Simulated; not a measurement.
# HfO7: one candidate of a structure search, part 2 of 2

Aim: relax a trial structure of HfO7 and see where it ends.

DFT PBE, scalar-relativistic, plane waves, PAW. The steps go on from the part before.

**4. Full relaxation**

The end of the coarse run is made exact in the group found at a tolerance of 0.06 Å and reduced to its primitive cell.

Contents of input.yaml:

```yaml
crystal:
  lattice:
    - [0.0, 3.2654305084, 3.2654305084]
    - [3.2654305084, 0.0, 3.2654305084]
    - [3.2654305084, 3.2654305084, 0.0]
  atoms:
    - { symbol: Hf, position: [0.0, 0.0, 0.0] }
    - { symbol: O, position: [0.5, 0.5, 0.5] }
    - { symbol: O, position: [0.0, 0.0, 0.5] }
    - { symbol: O, position: [0.5, 0.0, 0.5] }
    - { symbol: O, position: [0.0, 0.5, 0.5] }
    - { symbol: O, position: [0.5, 0.5, 0.0] }
    - { symbol: O, position: [0.0, 0.5, 0.0] }
    - { symbol: O, position: [0.5, 0.0, 0.0] }
basis:
  ecutwfc: 420
kpoints:
  mp_grid: { grid: [10, 10, 10] }
hamiltonian:
  xc: pbe
scf:
  occupations: { method: gaussian, width: 0.1 }
output:
  forces: true
  stress: true
  eigenvalues: true
  write_density: true
  write_potential: true
  elf: true
  volumetric_format: npy
relax:
  adjacent_minimum: "off"
  f_tol: 0.01
  max_steps: 80
  cell: { stress_tol: 0.05 }
```

Run with:

```bash
$ dft run input.yaml --threads 1 --pin off --max-ram 2048MiB --backend cpu --events-out ev --progress --plain --runs-dir out
```

The log of the run:

```text
Warning: RAYON_NUM_THREADS=1 ignored (pool sized by the plan → 1); use --threads N
Engine: dft, aarch64-unknown-linux-gnu
Pseudopotentials: kind: paw
Pseudopotential: Hf, paw, valence charge 26, recommended cutoff 420 eV (normal), Hf.paw
Pseudopotential: O, paw, valence charge 6, recommended cutoff 420 eV (normal), O.paw
Functional definition: PBE
  parameter kappa = 0.804
  parameter beta = 0.06672455060314922
  exchange = pbe_x(kappa = kappa, mu = beta*pi^2/3)
  correlation = pbe_c(beta = beta)
Crystal: 8 atoms, lattice volume = 69.639 Å³
Basis set: ecut = 420 eV, 1363 PW (Γ), exchange–correlation on 64×64×64 points (8 copies of the dense FFT grid, shifted against one another)
Bands: 42, of which v1, the nominal top of the filled ones, is band 34 counted from 1 (33 counted from 0)
Symmetry: 48 space group operations
Space group: Fm-3m (ITA 225), of the structure as read, at distance tolerance 4.1e-5 Å
k-points: 47 of 1000
Non-local potential: Hf, projectors of the file, l = 0: 3, l = 1: 2, l = 2: 2, l = 3: 3
Non-local potential: O, projectors of the file, l = 0: 2, l = 1: 2, l = 2: 1
PAW form: soft (Blöchl's): semilocal exchange-correlation on the pseudo side does not see the compensation charge
PAW one-centre angular grid: Hf, 590 points (default); XC on 64 Gauss nodes
PAW one-centre angular grid: O, 110 points (default); XC on 64 Gauss nodes
Initial density: superposition of atomic densities (neutral atoms: chi_scale 0, normalization atom), corrected by the library's trained network
Initial wavefunctions: pseudopotential atomic-orbital guess
Functional: x = pbe(κ = 0.804, μ = 0.2195149727645171), c = pbe(β = 0.06672455060314922)
SCF iter   1: F=—  HF=-19672.226279 eV  |F-HF|=—  |Δ(HF+E_count)|=         —  Δρ=2.68e-2  dr2=4.33e-1  ethr=1.77e-3  ⟨swp⟩=5.4  Hψ=6304  notcnv=0
preconditioner: auto → Kerker (q_TF=auto, 2.717 Å⁻¹)  [metal: Δε(μ)=0.007 eV  Ē_g=12.811 eV  σ=0.100 eV  W_gap=0.04  n_scr=14 (ndim 8)  ℏωp=36.1 eV  f_vac=0.000  D(μ)=12.37/eV (n_scr^D=180)]
SCF iter   2: F=—  HF=-19672.199995 eV  |F-HF|=—  |Δ(HF+E_count)|=   2.63e-2  Δρ=1.27e-2  dr2=1.19e-1  ethr=6.36e-4  ⟨swp⟩=1.2  Hψ=2362  notcnv=0
SCF iter   3: F=—  HF=-19672.192569 eV  |F-HF|=—  |Δ(HF+E_count)|=   7.43e-3  Δρ=1.81e-3  dr2=1.71e-3  ethr=1.75e-4  ⟨swp⟩=1.0  Hψ=1902  notcnv=0
SCF iter   4: F=—  HF=-19672.192769 eV  |F-HF|=—  |Δ(HF+E_count)|=   2.00e-4  Δρ=6.53e-4  dr2=1.83e-4  ethr=2.52e-6  ⟨swp⟩=2.0  Hψ=3108  notcnv=0
SCF iter   5: F=—  HF=-19672.192534 eV  |F-HF|=—  |Δ(HF+E_count)|=   2.35e-4  Δρ=2.46e-4  dr2=2.86e-5  ethr=2.69e-7  ⟨swp⟩=2.6  Hψ=3263  notcnv=0
SCF iter   6: F=—  HF=-19672.192574 eV  |F-HF|=—  |Δ(HF+E_count)|=   4.01e-5  Δρ=8.04e-5  dr2=4.24e-6  ethr=4.21e-8  ⟨swp⟩=2.6  Hψ=3316  notcnv=0
SCF iter   7: F=—  HF=-19672.192575 eV  |F-HF|=—  |Δ(HF+E_count)|=   8.07e-7  Δρ=2.22e-5  dr2=3.95e-7  ethr=6.23e-9  ⟨swp⟩=2.1  Hψ=3121  notcnv=0
SCF iter   8: F=-19672.192575 eV  HF=-19672.192575 eV  |F-HF|=2.38e-8  |Δ(HF+E_count)|=   1.95e-7  Δρ=6.31e-6  dr2=2.64e-8  ethr=1.47e-10  ⟨swp⟩=10.1  Hψ=11847  notcnv=0
SCF 1 converged in 8 iterations: F = -19672.192575 eV  dr2 = 2.64e-8
relax step   1: F+E_penalty+E_count = -19672.19257547 eV  Δ(F+E_penalty+E_count) = +0.000e0 eV  max|allowed force component| = 8.622e-29 eV/Å  Δτ_max = 0.0000 Å  P = -0.010 GPa  Ω = 69.639 Å³  (8 SCF iters, dr2 threshold 1.00e-7 eV, accepted)
Initial density: handed on by an earlier stage of this run
Initial wavefunctions: pseudopotential atomic-orbital guess (no wavefunctions were taken with the density)
iter 1 solved again at ethr=1.50e-7 eV; its pass at ethr=3.10e-3 eV (dr2=1.02e-4 eV) is discarded
SCF iter   1: F=—  HF=-19672.192546 eV  |F-HF|=—  |Δ(HF+E_count)|=         —  Δρ=6.35e-6  dr2=2.48e-8  ethr=1.50e-7  ⟨swp⟩=3.1  Hψ=11176  notcnv=0
eigensolver tolerance schedule: the retry pair's looser diagonalisation over-reported the residual by 4123.05 of it (diagonalisation noise at 0.25 of the residual, at the tolerance the schedule requests for it); recorded, not acted on — ethr = c·dr2/N_el stays at c = 1.0e-1
preconditioner: auto → Kerker (q_TF=auto, 2.717 Å⁻¹)  [metal: Δε(μ)=0.003 eV  Ē_g=12.827 eV  σ=0.100 eV  W_gap=0.02  n_scr=14 (ndim 8)  ℏωp=36.1 eV  f_vac=0.000  D(μ)=12.41/eV (n_scr^D=180)]
SCF iter   2: F=—  HF=-19672.192575 eV  |F-HF|=—  |Δ(HF+E_count)|=   2.96e-5  Δρ=4.84e-6  dr2=1.69e-8  ethr=3.64e-11  ⟨swp⟩=2.5  Hψ=3706  notcnv=0
SCF iter   3: F=—  HF=-19672.192575 eV  |F-HF|=—  |Δ(HF+E_count)|=   2.62e-9  Δρ=2.99e-6  dr2=7.43e-9  ethr=2.49e-11  ⟨swp⟩=2.0  Hψ=2303  notcnv=0
SCF iter   4: F=—  HF=-19672.192575 eV  |F-HF|=—  |Δ(HF+E_count)|=   3.28e-9  Δρ=9.26e-7  dr2=5.22e-10  ethr=1.09e-11  ⟨swp⟩=2.0  Hψ=3394  notcnv=0
iter 5 did not close the SCF: its close was put off for the readings that it lacked (scf_convergence_deferred on its scf_iter line)
SCF iter   5: F=-19672.192575 eV  HF=-19672.192575 eV  |F-HF|=1.46e-11  |Δ(HF+E_count)|=  1.46e-11  Δρ=3.04e-7  dr2=5.70e-11  ethr=1.00e-12  ⟨swp⟩=2.0  Hψ=2320  notcnv=0
SCF iter   6: F=-19672.192575 eV  HF=-19672.192575 eV  |F-HF|=3.64e-12  |Δ(HF+E_count)|=  3.64e-12  Δρ=7.53e-8  dr2=2.00e-12  ethr=1.00e-12  ⟨swp⟩=4.0  Hψ=8100  notcnv=0
SCF 2 converged in 6 iterations: F = -19672.192575 eV  dr2 = 2.00e-12
relax step   2: F+E_penalty+E_count = -19672.19257550 eV  Δ(F+E_penalty+E_count) = -2.509e-8 eV  max|allowed force component| = 6.952e-29 eV/Å  Δτ_max = 0.0000 Å  P = -0.010 GPa  Ω = 69.639 Å³  stress off target by 9.92e-3 GPa  SCF on the basis re-selected at this cell (its energy is not comparable with the rows above)  (6 SCF iters)
basis re-selected at this cell: Δ(F+E_penalty+E_count) = -2.509e-8 eV, ΔP = +0.000 GPa vs the last step (what re-selecting the basis moved, of the pressure what is left beyond the Pulay correction that the steps carried, after the strain that the cell walked since its last selection, with what the two solves' SCF thresholds leave and, on support functions, any second-order correction that the steps lacked; it is no measure of the basis error at this ecutwfc). This SCF's stress stands 9.92e-3 GPa from its target on what of the cell is left free (relax.cell.stress_tol is 5.00e-2 GPa) and its largest allowed force component is 6.95e-29 eV/Å (relax.f_tol is 1.00e-2 eV/Å): within both
SCF converged after 6 iterations
Free energy (F): -19672.192575 eV
Harris-Foulkes:  -19672.192575 eV  (|F-HF|=3.64e-12)
Internal energy: -19672.130504 eV  (E = F + TS)
E sigma→0 (E₀):  -19672.161540 eV
Entropy (-TS):   -0.062071 eV (-7.759 meV/atom)
Fermi energy:    10.624586 eV
--- Per-component energies (eV) ---
  E_band       = -79.109313
  E_kinetic    = 1601.510870
  E_local      = -7313.517153  (includes V_loc(G=0)·N_el)
  E_nonlocal   = -903.510451
  E_hartree    = 3123.730439
  E_xc         = -802.239578
  E_vxc        = -906.530550  (∫ρ·V_xc dr)
  E_paw        = -8018.778086  (= ΣΔE_a)
  E_vpaw       = 1195.461108  (= ΣTr[D̂ρ^β])
  E_aug_tail   = 0.015915  (compensation charges beyond the density's cutoff)
  E_ewald      = -7359.342460
  E_smearing   = -0.062071  (= −TS)
  E_closure    = -0.000000  (closes the sum)
  Σ components = -19672.192575   (vs F -19672.192575, Δ=0.00e0)
--- Forces (eV/Å), atoms counted from 1 ---
  atom   1  Hf     0.00000000     0.00000000    -0.00000000
  atom   2  O      0.00000000    -0.00000000    -0.00000000
  atom   3  O      0.00000000    -0.00000000     0.00000000
  atom   4  O      0.00000000    -0.00000000     0.00000000
  atom   5  O      0.00000000    -0.00000000     0.00000000
  atom   6  O      0.00000000    -0.00000000    -0.00000000
  atom   7  O      0.00000000     0.00000000    -0.00000000
  atom   8  O      0.00000000    -0.00000000     0.00000000
  max |Σ_I F_I| component: 5.71e-28 eV/Å
--- Stress (GPa, compression-positive) ---
       -0.009922      -0.000000       0.000000
       -0.000000      -0.009922      -0.000000
        0.000000       0.000000      -0.009922
  P = ⅓ Tr σ = -0.0099 GPa (-0.099 kbar)
--- Band table (eV; the first three rows and the last of 47) ---
  k-point 0: bands = ["-51.0363", "-19.6448", "-19.6448", "-19.6448", "-9.8949", "-6.6622", "-6.6622", "-6.6622", "-5.3960", "-5.3373", "-5.3373", "-0.9686", "-0.9686", "-0.9686", "-0.9515", "-0.9512", "-0.9512", "-0.9512", "4.1326", "4.5799", "4.5799", "4.5799", "5.8255", "5.8255", "5.8255", "9.1921", "9.1921", "9.1921", "10.4421", "10.4421", "10.4421", "11.1684", "11.1684", "11.1684", "11.4637", "11.4637", "12.0135", "12.0135", "12.0135", "14.8512", "14.8512", "15.7349"]
  k-point 1: bands = ["-51.0363", "-19.6517", "-19.6461", "-19.6461", "-9.8187", "-6.7351", "-6.6301", "-6.6301", "-5.4260", "-5.3718", "-5.3718", "-0.9685", "-0.9638", "-0.9638", "-0.9505", "-0.9500", "-0.9500", "-0.9499", "4.2429", "4.6486", "4.6486", "4.7262", "5.6817", "5.8931", "5.8931", "8.9812", "8.9812", "9.2266", "10.2920", "10.4231", "10.4231", "11.0407", "11.0407", "11.1216", "11.4074", "11.4074", "11.8170", "11.9894", "11.9894", "15.0070", "15.0070", "15.8800"]
  k-point 2: bands = ["-51.0362", "-19.6698", "-19.6495", "-19.6495", "-9.5975", "-6.9617", "-6.5384", "-6.5384", "-5.4844", "-5.4691", "-5.4691", "-0.9682", "-0.9531", "-0.9531", "-0.9484", "-0.9460", "-0.9448", "-0.9448", "4.4605", "4.8311", "4.8311", "5.1596", "5.4070", "6.0988", "6.0988", "8.4750", "8.4750", "9.3276", "9.8849", "10.3260", "10.3260", "10.7003", "10.7003", "10.9900", "11.2723", "11.3317", "11.3317", "11.9262", "11.9262", "15.2725", "15.2725", "16.2025"]
  k-point 46: bands = ["-51.0360", "-19.7009", "-19.6887", "-19.6754", "-7.6898", "-7.5347", "-7.4656", "-6.9049", "-5.8833", "-5.5245", "-5.2882", "-0.9457", "-0.9417", "-0.9391", "-0.9384", "-0.9355", "-0.9193", "-0.9024", "4.9013", "5.7450", "6.0007", "6.2353", "6.3117", "6.7475", "7.4730", "7.5950", "7.6143", "7.9886", "8.3163", "8.3454", "8.9560", "9.5895", "10.0406", "10.2695", "10.5884", "10.6189", "11.0629", "11.2873", "11.3150", "16.7352", "17.1890", "17.3457"]
--- Relaxed structure (1 steps of the walk, 1 accepted, 1 SCFs on fresh bases) ---
  F+E_penalty+E_count = -19672.19257550 eV   max|allowed force component| = 6.952e-29 eV/Å   (the final SCF, on the basis selected at the relaxed cell)
  cell:  # Å, volume = 69.6388 Å³
    - [0.0, 3.2654305084, 3.2654305084]
    - [3.2654305084, 0.0, 3.2654305084]
    - [3.2654305084, 3.2654305084, 0.0]
  atoms:
    - { symbol: Hf, position: [0.0, 0.0, 0.0] }
    - { symbol: O, position: [0.49999999999999994, 0.49999999999999994, 0.49999999999999994] }
    - { symbol: O, position: [0.0, 0.0, 0.49999999999999994] }
    - { symbol: O, position: [0.49999999999999994, 0.0, 0.4999999999999999] }
    - { symbol: O, position: [0.0, 0.49999999999999994, 0.4999999999999999] }
    - { symbol: O, position: [0.49999999999999994, 0.49999999999999994, 0.0] }
    - { symbol: O, position: [0.0, 0.49999999999999994, 0.0] }
    - { symbol: O, position: [0.49999999999999994, 0.0, 0.0] }
```

Wall time 18 s (1 thread of Arm Neoverse V2, shared host); peak memory 0.41 GiB.

Step by step:

```
step  E - E(step 1) (eV/cell)  largest force component (eV/Å)  pressure (GPa)  volume (Å³)
   1                   0.0000                          0.0000           -0.01        69.64
   2                   0.0000                          0.0000           -0.01        69.64
```

Step 1 is the start. Step 2 repeats the geometry before it on a plane-wave basis chosen anew for that cell, so its energy need not be comparable with the rows above.

Lengths and angles in the start's conventional setting:

|  | before | after | change |
| --- | --- | --- | --- |
| a (Å) | 6.531 | 6.531 | 0.0 % |
| b (Å) | 6.531 | 6.531 | 0.0 % |
| c (Å) | 6.531 | 6.531 | 0.0 % |
| volume (Å³/atom) | 8.70 | 8.70 | 0.0 % |
| shortest distance (Å) | 2.309 | 2.309 | 0.0 % |
| space group (0.01 Å) | Fm-3m | Fm-3m | same |

The run keeps the 48 symmetry operations of the start, so it could not have lowered the symmetry.

The maps below are laid out on this run's own conventional cell (a, b, c = 6.531, 6.531, 6.531 Å).

Density in a lattice plane of the grid's cell (edges 6.53 and 6.53 Å, at 0.000 of the third edge), which holds Hf and O.

Ten even steps from ' ' (0.09 e/Å³) to '@' (35.44 e/Å³):
```
**==..                ......                ..==
....                                          ..
                                                
          ......                  ......        
          ..::..                  ..::..        
          ......                  ......        
                                                
                      ......                    
....                ..==**==..                ..
::..                ::##@@##::                ..
....                ..==**==..                ..
                      ......                    
                                                
          ......                  ......        
          ..::..                  ..::..        
          ......                  ......        
                                                
....                                          ..
**==..                ......                ..==
@@##::                ..::..                ::##
```
Columns run along the first of these edges and rows up along the second, over one cell in 24 and 20 even steps from the bottom left corner. Atoms in the plane (fractional): Hf at (0.00, 0.00), Hf at (0.50, 0.50), O at (0.00, 0.50), O at (0.50, 0.00), O at (0.25, 0.75), O at (0.75, 0.25), O at (0.25, 0.25), O at (0.75, 0.75).

ELF in the same plane.

Ten even steps from '0' (0.03) to '9' (0.85):
```
999400001599899510000499
885124431168986113442158
220279985102320158997202
001799888510001588899710
002797479720002797479720
001588899710001799888510
320158997202220279985102
986113442158885124431168
899510000499999400001599
379720001699899610002797
899510000499999400001599
986113442158885124431168
320158997202220279985102
001588899710001799888510
002797479720002797479720
001799888510001588899710
220279985102320158997202
885124431168986113442158
999400001599899510000499
899610002797379720001699
```
Columns run along the first of these edges and rows up along the second, over one cell in 24 and 20 even steps from the bottom left corner. Atoms in the plane (fractional): Hf at (0.00, 0.00), Hf at (0.50, 0.50), O at (0.00, 0.50), O at (0.50, 0.00), O at (0.25, 0.75), O at (0.75, 0.25), O at (0.25, 0.25), O at (0.75, 0.75).

Both are smooth fields of the valence electrons: close to the nuclei they are not physical.

The highest ELF values outside the cores: 0.88 in the shell around O, 0.7 Å from O.

**5. Changed: dispersion d3bjatm, eigensolver.kind davidson**

Edit input.yaml of step 4 so:

```diff
@@ -20,16 +20,9 @@
   xc: pbe
+  dispersion: d3bjatm
 scf:
   occupations: { method: gaussian, width: 0.1 }
+  eigensolver: { kind: davidson }
 output:
   forces: true
+  eigenvalues: true
   stress: true
-  eigenvalues: true
-  write_density: true
-  write_potential: true
-  elf: true
-  volumetric_format: npy
-relax:
-  adjacent_minimum: "off"
-  f_tol: 0.01
-  max_steps: 80
-  cell: { stress_tol: 0.05 }
```

Run with:

```bash
$ dft run input.yaml --threads 1 --pin off --max-ram 2048MiB --backend cpu --events-out ev --progress --plain --runs-dir out
```

The log of the run, shortened:

```text
Warning: RAYON_NUM_THREADS=1 ignored (pool sized by the plan → 1); use --threads N
[...]
[... 4 set-up lines as earlier in the session ...]
[...]
Crystal: 8 atoms, lattice volume = 69.639 Å³
Basis set: ecut = 420 eV, 1363 PW (Γ), exchange–correlation on 64×64×64 points (8 copies of the dense FFT grid, shifted against one another)
Bands: 42, of which v1, the nominal top of the filled ones, is band 34 counted from 1 (33 counted from 0)
[... 2 set-up lines as earlier in the session ...]
k-points: 47 of 1000
[...]
SCF iter   1: F=—  HF=-19673.354156 eV  |F-HF|=—  |Δ(HF+E_count)|=         —  Δρ=2.68e-2  dr2=4.29e-1  ethr=1.77e-3  ⟨swp⟩=5.6  Hψ=7496  notcnv=0
[...]
SCF converged after 8 iterations
Free energy (F): -19673.321618 eV
[...]
E sigma→0 (E₀):  -19673.290582 eV
Entropy (-TS):   -0.062072 eV (-7.759 meV/atom)
Fermi energy:    10.624529 eV
[...]
--- Forces (eV/Å), atoms counted from 1 ---
  atom   1  Hf    -0.00000000     0.00000000     0.00000000
  atom   2  O      0.00000000    -0.00000000     0.00000000
  atom   3  O      0.00000000    -0.00000000     0.00000000
  atom   4  O      0.00000000     0.00000000     0.00000000
  atom   5  O      0.00000000    -0.00000000     0.00000000
  atom   6  O      0.00000000    -0.00000000    -0.00000000
  atom   7  O      0.00000000     0.00000000     0.00000000
  atom   8  O      0.00000000    -0.00000000     0.00000000
[...]
--- Stress (GPa, compression-positive) ---
       -2.139627      -0.000000      -0.000000
       -0.000000      -2.139627      -0.000000
        0.000000       0.000000      -2.139627
  P = ⅓ Tr σ = -2.1396 GPa (-21.396 kbar)
--- Band table (eV; the first three rows and the last of 47) ---
[...]
```

It took 13 s on 1 thread of Arm Neoverse V2, shared host; peak memory 0.38 GiB.

| run | ending | energy change | pressure (GPa) | gap (eV) | force (eV/Å) | cycles | time |
| --- | --- | --- | --- | --- | --- | --- | --- |
| step 4 | converged | 0 | 0.0 | 0.00 | 0.00 | - | 18 s |
| variant | converged | -141.1 meV/atom (offset of the dispersion model) | -2.1 | 0.00 | 0.00 | 8 | 13 s |

Changing the dispersion term and solver moves the energy by -141.1 meV/atom, and the pressure goes from 0.0 to -2.1 GPa. The dispersion term adds attraction between atoms and pulls the pressure down.

**6. Summary of results**

This closing draws on all 2 parts. Changes of volume or cell count from the first structure of part 1.

| quantity | value |
| --- | --- |
| symmetry at the end (tolerance 0.05 Å) | space group Fm-3m (No. 225) |
| conventional cell | a = 6.531 Å, b = 6.531 Å, c = 6.531 Å, α = 90.00°, β = 90.00°, γ = 90.00° |
| volume | 8.70 Å³/atom |
| energy over the elements (uncorrected; H, N, O, F and Cl as molecules) | +0.50 eV/atom |
| gap on the mesh | none (metal) |

In words: The space group Fm-3m (No. 225) is kept, and the volume per atom shrinks by 17.7 % from the first guess. The formation energy is positive, so the separate elements lie lower. No finished test with a distortion of lower symmetry is shown, so the end may be a saddle point. Spin-orbit coupling is left out for Hf.
